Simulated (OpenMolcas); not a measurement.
# CaF (SMILES [F][Ca]): a chain of runs

Aim: the energy (UHF/ANO-S-MB), then a single-point energy (CASSCF(3,3)/ANO-S-VDZP), then the energy (CASPT2(3,3)/ANO-S-VDZP) of CaF. 

Program for the calculation: OpenMolcas 26.06.

### 1 The structure to begin with

CaF has 2 atoms, charge 0, and is taken as a doublet. As SMILES, `[F][Ca]`. The shape comes from GFN2-xTB, which is rough for such elements, and wasn't checked as a minimum.

Bond lengths: F1–Ca2 1.853 Å.

### 2 A single-point energy at UHF/ANO-S-MB (run 1)

Contents of coord.xyz:

```xyz
2

F      0.000000     0.000000     0.000000
Ca     0.000000     0.000000     1.852950
```

Contents of step1.input:

```
* CaF Hartree-Fock

&gateway
  coord = coord.xyz
  basis = ANO-S-MB
  group = NoSym

&seward

&scf
  uhf
  spin = 2
  prorbitals = 1 1
```

The run is started by

```
export MOLCAS_MEM=1860
pymolcas step1.input > step1.log
```

Standard output (excerpt; [...] marks lines left out):

```text
--- Start Module: gateway ---
[...]
--- Stop Module: gateway /rc=_RC_ALL_IS_WELL_ ---
--- Start Module: seward ---
[...]
      Basis functions           18
--- Stop Module: seward /rc=_RC_ALL_IS_WELL_ ---
--- Start Module: scf ---
[...]
       Convergence after   9 Iterations
[...]
::    Total SCF energy                               -776.1645032985
[...]
      Total spin, S                                     0.5008380734
[...]
      Total electronic charge=   29.000000
      Total            charge=   -0.000000
[...]
      Dipole Moment (debye):
      Origin of the operator (angstrom)=    0.0000    0.0000    1.2559
                   X=  3.8197E-15               Y= -4.1204E-15               Z=  2.9687E+00           Total=  2.9687E+00
      Quadrupole Moment (debye*angstrom):
[...]
--- Stop Module: scf /rc=_RC_ALL_IS_WELL_ ---
[...]
```

Wall time 1.9 s (1 thread of Arm Neoverse V1, shared host); peak memory 0.37 GiB.

### 3 The energy at CASSCF(3,3)/ANO-S-VDZP (run 2)

coord.xyz is that of step 2.

Contents of step2.inp:

```
* CaF CASSCF
&GATEWAY
Coord=coord.xyz
Basis=ANO-S-MB
Group=NoSym
&SEWARD
&RASSCF
FileOrb=$CurrDir/step1.UnaOrb
Spin=2
Nactel=3 0 0
Inactive=13
Ras2=3
OrbListing=Nothing
>>> COPY $Project.RunFile RUNFIL1
>>> COPY $Project.RasOrb INPORB
&GATEWAY
Coord=coord.xyz
Basis=ANO-S-VDZP
Group=NoSym
&SEWARD
>>> COPY $Project.RunFile RUNFIL2
&EXPBAS
&RASSCF
FileOrb=$Project.ExpOrb
Spin=2
Nactel=3 0 0
Inactive=13
Ras2=3
OrbListing=Nothing
```

The run is started by

```
export MOLCAS_MEM=1860
pymolcas step2.inp > step2.log
```

Standard output (excerpt; [...] marks lines left out):

```text
--- Start Module: gateway ---
[...]
--- Stop Module: gateway /rc=_RC_ALL_IS_WELL_ ---
[...]
      Basis functions           18
[...]
      Number of active orbitals                  3
[...]
      Spin quantum number                      0.5
[...]
      Active orbitals                            3
[...]
      Number of CSFs                             8
[...]
      Number of root(s) required                 1
[...]
      Convergence after 11 iterations
[...]
      printout of CI-coefficients larger than  0.05 for root  1
      energy=    -776.165603
      conf/sym  111     Coeff  Weight
             1  2u0   0.99905 0.99810
      Natural orbitals and occupation numbers for root  1
      sym 1:   1.996975   1.000000   0.003025
      ************************************************************************************************************************
      *                                                    Final results                                                     *
[...]
::    RASSCF root number  1 Total energy:   -776.16560301
[...]
      Basis functions           36
[...]
--- Start Module: expbas ---
[...]
--- Stop Module: expbas /rc=_RC_ALL_IS_WELL_ ---
--- Start Module: rasscf ---
[...]
      Convergence after 15 iterations
[...]
      Natural orbitals and occupation numbers for root  1
      sym 1:   1.986009   1.000000   0.013991
      ************************************************************************************************************************
      *                                                    Final results                                                     *
[...]
::    RASSCF root number  1 Total energy:   -776.27373100
[...]
      Total electronic charge=   29.000000
      Total            charge=   -0.000000
[...]
      Dipole Moment (debye):
      Origin of the operator (angstrom)=    0.0000    0.0000    1.2559
                   X= -1.0173E-08               Y= -4.1649E-09               Z=  3.2112E+00           Total=  3.2112E+00
      Quadrupole Moment (debye*angstrom):
[...]
--- Stop Module: rasscf /rc=_RC_ALL_IS_WELL_ ---
[...]
```

Wall time 4.2 s (1 thread of Arm Neoverse V1, shared host); peak memory 0.37 GiB.

### 4 The energy at CASPT2(3,3)/ANO-S-VDZP (ipea shift 0.25 Eh, pt2 variant SS) (run 3)

coord.xyz is that of step 3.

Contents of step3.input:

```
>>> EXPORT MOLCAS_PRINT=2
&gateway
coord
coord.xyz
basis
ANO-S-VDZP
group
NoSym
&seward
&rasscf
fileorb
$CurrDir/step2.RasOrb
spin
2
nactel
3 0 0
inactive
13
ras2
3
orblisting
Nothing
&caspt2
imaginary
0.2
```

The run is started by

```
export MOLCAS_MEM=1860
pymolcas step3.input > step3.log
```

Standard output (excerpt; [...] marks lines left out):

```text
--- Start Module: gateway ---
[...]
--- Stop Module: gateway /rc=_RC_ALL_IS_WELL_ ---
[...]
      Basis functions           36
[...]
--- Start Module: rasscf ---
[...]
      Number of active orbitals                  3
[...]
      Spin quantum number                      0.5
[...]
      Active orbitals                            3
[...]
      Number of CSFs                             8
[...]
      Number of root(s) required                 1
[...]
      Convergence after  4 iterations
[...]
      printout of CI-coefficients larger than  0.05 for root  1
      energy=    -776.273731
      conf/sym  111     Coeff  Weight
             1  2u0   0.99650 0.99300
             8  0u2   0.08364 0.00700
      Natural orbitals and occupation numbers for root  1
      sym 1:   1.986009   1.000000   0.013991
      ************************************************************************************************************************
      *                                                    Final results                                                     *
[...]
::    RASSCF root number  1 Total energy:   -776.27373100
[...]
      Total electronic charge=   29.000000
      Total            charge=   -0.000000
[...]
      Dipole Moment (debye):
      Origin of the operator (angstrom)=    0.0000    0.0000    1.2559
                   X= -2.9053E-08               Y= -6.8331E-09               Z=  3.2112E+00           Total=  3.2112E+00
      Quadrupole Moment (debye*angstrom):
[...]
--- Stop Module: rasscf /rc=_RC_ALL_IS_WELL_ ---
--- Start Module: caspt2 ---
[...]
      E2 (Variational):          -0.2027765511
      Total energy:            -776.4765075559
[...]
      Reference weight:           0.95484
[...]
::    CASPT2 Root  1     Total energy:   -776.47650756
[...]
--- Stop Module: caspt2 /rc=_RC_ALL_IS_WELL_ ---
[...]
```

Wall time 2.1 s (1 thread of Arm Neoverse V1, shared host); peak memory 0.37 GiB.

### 5 What came out

```
                                                     quantity          value
                            run 1, UHF/ANO-S-MB: total energy  -776.16450 Eh
                           run 1, UHF/ANO-S-MB: dipole moment         2.97 D
      run 1, UHF/ANO-S-MB: HOMO energy (highest over α and β)       -5.91 eV
       run 1, UHF/ANO-S-MB: LUMO energy (lowest over α and β)        0.78 eV
                                    run 1, UHF/ANO-S-MB: ⟨S²⟩          0.752
                  run 2, CASSCF(3,3)/ANO-S-VDZP: total energy  -776.27373 Eh
run 2, CASSCF(3,3)/ANO-S-VDZP: dipole moment (CASSCF density)         3.21 D
                  run 3, CASPT2(3,3)/ANO-S-VDZP: total energy  -776.47651 Eh
run 3, CASPT2(3,3)/ANO-S-VDZP: dipole moment (CASSCF density)         3.21 D
```
